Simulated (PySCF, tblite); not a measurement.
**C3BeBrO6+, ions with solvent: infrared bands, interaction energy, NMR shifts and electronic excitations**

Wanted: the infrared bands, interaction energy, NMR shifts and electronic excitations for `[Be+2]` with `[Br-]` with 3 × `O=C=O`.

Programs: tblite 0.8.0 and PySCF 2.14.0. All values are calculated, for the isolated system unless a continuum is named. Atoms count from 0, parts from 1.

## 1. The system as given

11 atoms, charge 1, multiplicity 1; geometry: rigid parts in contact. Parts: 1 = atom 0, `[Be+2]`, charge 2; 2 = atom 1, `[Br-]`, charge -1; 3 = atoms 2–4, `O=C=O`, charge 0; 4 = atoms 5–7, `O=C=O`, charge 0; 5 = atoms 8–10, `O=C=O`, charge 0.

## 2. Search for minima with GFN2-xTB

The job: settings as JSON, then the geometry in Å.

```
{"job": {"kind": "dock", "xc": "GFN2-xTB", "basis": "xTB"}, "charge": 1, "multiplicity": 1, "parts": [{"atoms": "0-0", "charge": 2, "multiplicity": 1}, {"atoms": "1-1", "charge": -1, "multiplicity": 1}, {"atoms": "2-4", "charge": 0, "multiplicity": 1}, {"atoms": "5-7", "charge": 0, "multiplicity": 1}, {"atoms": "8-10", "charge": 0, "multiplicity": 1}]}
Be    -0.055513     0.605456     0.037830
Br    -1.896432    -0.019467     0.164501
O      2.863269    -0.227450     2.482774
C      2.037061    -0.036705     1.743937
O      1.178157     0.190114     0.991597
O      0.911139     3.561891    -2.332976
C      0.687399     2.710768    -1.632406
O      0.467311     1.832815    -0.899567
O      2.933909    -1.778052    -0.191457
C      3.418968    -2.815350    -0.336049
O      3.879907    -3.845085    -0.462413
```

With the program's defaults for keys left out, this is: GFN2-xTB search for minima from random contacts, gas phase.

Command:

```sh
$ OMP_NUM_THREADS=1 python cluster_run.py task.json out
```

One launch serves the whole session: the jobs run in the order shown.

The program printed:

```text
step      E/eV     max force
  0    -961.36394    0.114
  1    -961.36438    0.277
  2    -961.36583    0.197
  3    -961.36723    0.154
  4    -961.36853    0.266
  5    -961.37154    0.316
  6    -961.37428    0.148
  7    -961.37654    0.793
  8    -961.37792    0.869
  9    -961.38160    0.289
 10    -961.38363    0.116
 11    -961.38537    0.163
 12    -961.38663    0.175
 13    -961.38862    0.168
 14    -961.39047    0.136
 15    -961.39176    0.128
 16    -961.39258    0.120
 17    -961.39375    0.106
 18    -961.39511    0.097
 19    -961.39625    0.083
 20    -961.39685    0.066
 21    -961.39726    0.065
 22    -961.39779    0.072
 23    -961.39862    0.099
 24    -961.39966    0.121
 25    -961.40078    0.107
 26    -961.40194    0.130
 27    -961.40303    0.123
 28    -961.40390    0.088
 29    -961.40459    0.125
 30    -961.40533    0.111
 31    -961.40629    0.130
 32    -961.40729    0.137
 33    -961.40806    0.071
 34    -961.40844    0.101
 35    -961.40866    0.043
 36    -961.40895    0.111
 37    -961.40929    0.070
 38    -961.40962    0.075
 39    -961.40988    0.073
 40    -961.41060    0.124
 41    -961.41103    0.127
 42    -961.41135    0.065
 43    -961.41151    0.032
 44    -961.41168    0.061
 45    -961.41199    0.127
 46    -961.41248    0.182
 47    -961.41307    0.185
 48    -961.41363    0.140
 49    -961.41415    0.086
 50    -961.41453    0.096
 51    -961.41485    0.098
 52    -961.41507    0.048
 53    -961.41517    0.040
 54    -961.41541    0.102
 55    -961.41587    0.173
 56    -961.41689    0.250
 57    -961.41854    0.266
 58    -961.42023    0.184
 59    -961.42076    0.237
 60    -961.42110    0.206
 61    -961.42202    0.162
 62    -961.42245    0.075
 63    -961.42300    0.095
 64    -961.42375    0.166
 65    -961.42429    0.110
 66    -961.42532    0.193
 67    -961.42871    0.350
 68    -961.43316    0.506
 69    -961.43763    0.549
 70    -961.44236    0.456
 71    -961.44109    0.591
 72    -961.44567    0.465
 73    -961.44763    0.647
 74    -961.44960    0.459
 75    -961.44945    0.598
 76    -961.45282    0.357
 77    -961.45401    0.254
 78    -961.45625    0.319
 79    -961.46028    0.383
 80    -961.46346    0.409
 81    -961.46792    0.367
 82    -961.47268    0.914
 83    -961.47424    0.695
 84    -961.47998    0.452
 85    -961.48347    0.243
 86    -961.48636    0.365
 87    -961.48948    0.491
 88    -961.49829    0.232
 89    -961.51460    0.463
 90    -961.52037    0.647
 91    -961.51762    0.795
 92    -961.52508    0.410
 93    -961.52891    0.523
 94    -961.53386    0.425
 95    -961.54867    0.453
 96    -961.56390    0.773
 97    -961.57815    1.296
 98    -961.60119    0.936
 99    -961.61765    1.446
100    -961.62665    1.030
101    -961.62683    1.325
102    -961.64309    0.579
103    -961.65085    0.894
104    -961.65888    0.447
105    -961.66624    0.568
106    -961.67208    0.442
107    -961.67712    0.487
108    -961.67958    0.364
109    -961.68245    0.363
110    -961.68490    0.246
111    -961.68508    0.338
112    -961.68734    0.183
113    -961.68884    0.143
114    -961.69078    0.187
115    -961.69237    0.162
116    -961.69381    0.184
117    -961.69586    0.166
118    -961.69887    0.204
119    -961.70060    0.249
120    -961.70214    0.341
121    -961.70380    0.230
122    -961.70688    0.165
123    -961.70781    0.099
124    -961.70954    0.242
125    -961.71102    0.357
126    -961.71278    0.392
127    -961.71540    0.425
128    -961.71890    0.271
129    -961.72280    0.369
130    -961.72418    0.299
131    -961.72567    0.187
132    -961.72695    0.115
133    -961.72834    0.203
134    -961.72955    0.224
135    -961.73078    0.147
136    -961.73194    0.192
137    -961.73310    0.125
138    -961.73423    0.138
139    -961.73566    0.128
140    -961.73714    0.134
141    -961.73853    0.152
142    -961.73954    0.061
143    -961.74044    0.066
144    -961.74112    0.046
145    -961.74151    0.080
146    -961.74171    0.086
147    -961.74186    0.068
148    -961.74201    0.063
149    -961.74216    0.034
150    -961.74220    0.042
151    -961.74225    0.041
152    -961.74236    0.055
153    -961.74246    0.044
154    -961.74264    0.039
155    -961.74278    0.034
156    -961.74286    0.029
157    -961.74290    0.019
158    -961.74292    0.020
159    -961.74294    0.016
160    -961.74296    0.019
161    -961.74298    0.018
162    -961.74301    0.024
163    -961.74304    0.026
164    -961.74306    0.022
165    -961.74308    0.019
166    -961.74311    0.014

distinct minima (kcal/mol above the lowest): 0.00 6.77 7.80
binding energy -1009.364 kcal/mol
```

Along the way:

```csv
step,energy from step 0 (eV),largest force (eV/Å)
0,0.0000,0.1143
6,-0.0103,0.1476
12,-0.0227,0.1744
18,-0.0312,0.0971
24,-0.0357,0.1209
30,-0.0414,0.1108
36,-0.0450,0.1114
42,-0.0474,0.0656
48,-0.0497,0.1400
54,-0.0515,0.1018
60,-0.0572,0.2066
66,-0.0614,0.1930
72,-0.0817,0.4649
78,-0.0923,0.3182
84,-0.1160,0.4517
90,-0.1564,0.6474
96,-0.2000,0.7728
102,-0.2792,0.5792
108,-0.3156,0.3641
114,-0.3268,0.1872
120,-0.3382,0.3413
126,-0.3488,0.3917
132,-0.3630,0.1147
138,-0.3703,0.1382
144,-0.3772,0.0459
150,-0.3783,0.0412
156,-0.3789,0.0292
162,-0.3791,0.0241
166,-0.3792,0.0146
```

Distances of close pairs at the start and the end, largest changes first:

```csv
bond,before (Å),after (Å),change (Å)
Be0–O8,3.830,1.726,-2.104
Be0–O4,1.614,1.727,+0.113
Be0–O7,1.630,1.721,+0.090
Be0–Br1,1.948,1.982,+0.034
C9–O10,1.135,1.126,-0.009
O8–C9,1.154,1.163,+0.008
C6–O7,1.165,1.163,-0.002
O2–C3,1.125,1.126,+0.002
```

The start already departs from the parts as drawn, at Be0–Br1, Be0–O4, Be0–O7.

Bonds that formed: Be0–O8.

Contacts between the parts in the structure taken on (a selection, picked against the atoms' radii; other short pairs can be missing):

```csv
atoms,distance (Å),kind (by distance and angle),angle (°)
Be0···O7,1.72,bonding distance,–
Be0···O8,1.73,bonding distance,–
Be0···O4,1.73,bonding distance,–
Be0···Br1,1.98,bonding distance,–
```

Minima and a leading contact of each: 0.00 kcal/mol, Be0···O7 1.72 Å (bond); 6.77 kcal/mol, Be0···O4 1.60 Å (bond); 7.80 kcal/mol, Be0···O7 1.61 Å (bond).

## 3. Harmonic vibrations: GFN2-xTB

The job: settings as JSON, then the geometry in Å.

```
{"job": {"kind": "ir", "xc": "GFN2-xTB", "basis": "xTB"}, "charge": 1, "multiplicity": 1, "parts": [{"atoms": "0-0", "charge": 2, "multiplicity": 1}, {"atoms": "1-1", "charge": -1, "multiplicity": 1}, {"atoms": "2-4", "charge": 0, "multiplicity": 1}, {"atoms": "5-7", "charge": 0, "multiplicity": 1}, {"atoms": "8-10", "charge": 0, "multiplicity": 1}]}
Be     0.919374    -0.179469     0.007629
Br    -0.935097    -0.854747     0.189132
O      2.137518     0.682601     3.679539
C      1.924221     0.490838     2.590292
O      1.717710     0.297412     1.462529
O      0.816532     3.012278    -2.342027
C      0.983169     2.124193    -1.669677
O      1.169558     1.210837    -0.974789
O      2.082197    -1.265409    -0.662352
C      2.564942    -2.213908    -1.130083
O      3.045051    -3.125693    -1.584424
```

With the program's defaults for keys left out, this is: GFN2-xTB harmonic vibrations, gas phase.

The program printed:

```text
mode    cm-1     km/mol
  1      33.6      0.23
  2      34.1      0.81
  3      43.5      5.53
  4      44.2     15.90
  5      44.8     10.43
  6      77.1      0.01
  7     142.2      1.33
  8     143.6      1.27
  9     167.5      0.61
 10     167.8      0.62
 11     177.1      3.33
 12     223.0      8.83
 13     344.4    317.23
 14     348.8    317.35
 15     577.3      3.62
 16     578.0      3.30
 17     579.3      0.24
 18     583.4    124.33
 19     587.4     94.12
 20     587.9     94.13
 21     675.7    235.11
 22    1408.2     60.48
 23    1408.7     60.01
 24    1419.3      0.11
 25    2558.1   2011.77
 26    2559.1   1988.71
 27    2596.7    302.15
```

The strongest bands and the atoms that carry them:

```csv
cm⁻¹,km/mol,atoms
344,317.2,Be0 90 %
349,317.4,Be0 90 %
676,235.1,Be0 91 %
2558,2011.8,"C3 41 %, C6 31 %, O2 10 %"
2559,1988.7,"C9 46 %, C6 18 %, O10 12 %"
2597,302.1,"C9 25 %, C6 24 %, C3 23 %"
```

Strongest bands of the parts alone (cm⁻¹, km/mol): part 3: 601 (69), 601 (69), 2595 (1047); part 4: 601 (69), 601 (69), 2595 (1047); part 5: 601 (69), 601 (69), 2595 (1047).

On forming the cluster at 298.15 K and 1 atm (harmonic, kcal/mol): zero-point energy +3.50, all enthalpy terms beyond the electronic energy +2.73, −TΔS +32.27.

## 4. Optimising the geometry at PBE0-D3(BJ)/def2-SVP

The job: settings as JSON, then the geometry in Å.

```
{"job": {"xc": "PBE0", "basis": "def2-SVP", "d3": "d3bj", "grid": 2, "kind": "geom"}, "charge": 1, "multiplicity": 1, "parts": [{"atoms": "0-0", "charge": 2, "multiplicity": 1}, {"atoms": "1-1", "charge": -1, "multiplicity": 1}, {"atoms": "2-4", "charge": 0, "multiplicity": 1}, {"atoms": "5-7", "charge": 0, "multiplicity": 1}, {"atoms": "8-10", "charge": 0, "multiplicity": 1}]}
Be     0.919374    -0.179469     0.007629
Br    -0.935097    -0.854747     0.189132
O      2.137518     0.682601     3.679539
C      1.924221     0.490838     2.590292
O      1.717710     0.297412     1.462529
O      0.816532     3.012278    -2.342027
C      0.983169     2.124193    -1.669677
O      1.169558     1.210837    -0.974789
O      2.082197    -1.265409    -0.662352
C      2.564942    -2.213908    -1.130083
O      3.045051    -3.125693    -1.584424
```

The program printed:

```text
step   0  E = -3152.83933075  max force = 0.031786
step   1  E = -3152.84276587  max force = 0.002818
step   2  E = -3152.84325594  max force = 0.002364
step   3  E = -3152.84436784  max force = 0.004895
step   4  E = -3152.84465652  max force = 0.004946
step   5  E = -3152.84497272  max force = 0.005980
step   6  E = -3152.84511927  max force = 0.004323
step   7  E = -3152.84522869  max force = 0.000926
step   8  E = -3152.84523651  max force = 0.000403
optimisation converged
```

It took 2.9 min on 1 thread of Arm Neoverse V2, shared host; peak memory 0.78 GiB.

Step by step:

```csv
step,energy from step 0 (eV),largest force component (eV/Å)
0,0.0000,1.6345
1,-0.0935,0.1449
2,-0.1068,0.1216
3,-0.1371,0.2517
4,-0.1449,0.2543
5,-0.1535,0.3075
6,-0.1575,0.2223
7,-0.1605,0.0476
8,-0.1607,0.0207
```

Distances of close pairs at the start and the end, largest changes first:

```csv
bond,before (Å),after (Å),change (Å)
Be0–Br1,1.982,2.004,+0.023
C6–O7,1.163,1.182,+0.019
C3–O4,1.163,1.182,+0.019
O8–C9,1.163,1.181,+0.019
Be0–O7,1.721,1.733,+0.013
C9–O10,1.126,1.137,+0.011
O5–C6,1.126,1.137,+0.011
O2–C3,1.126,1.137,+0.011
```

The final coordinates are the input of the step that follows.

```csv
at the end point,value
"rotational constants (GHz, main isotopes)","0.578, 0.577, 0.471"
```

Contacts at the end point (a selection, picked against the atoms' radii; other short pairs can be missing):

```csv
atoms,distance (Å),kind (by distance and angle),angle (°)
Be0···O8,1.73,bonding distance,–
Be0···O4,1.73,bonding distance,–
Be0···O7,1.73,bonding distance,–
Be0···Br1,2.00,bonding distance,–
Be0···C6,2.75,inside the van der Waals sum,–
Be0···C3,2.75,inside the van der Waals sum,–
Be0···C9,2.76,inside the van der Waals sum,–
```

Against the parts relaxed at this level the binding energy is -558.6 kcal/mol, without counterpoise.

(Part 1 of 3 ends here.)
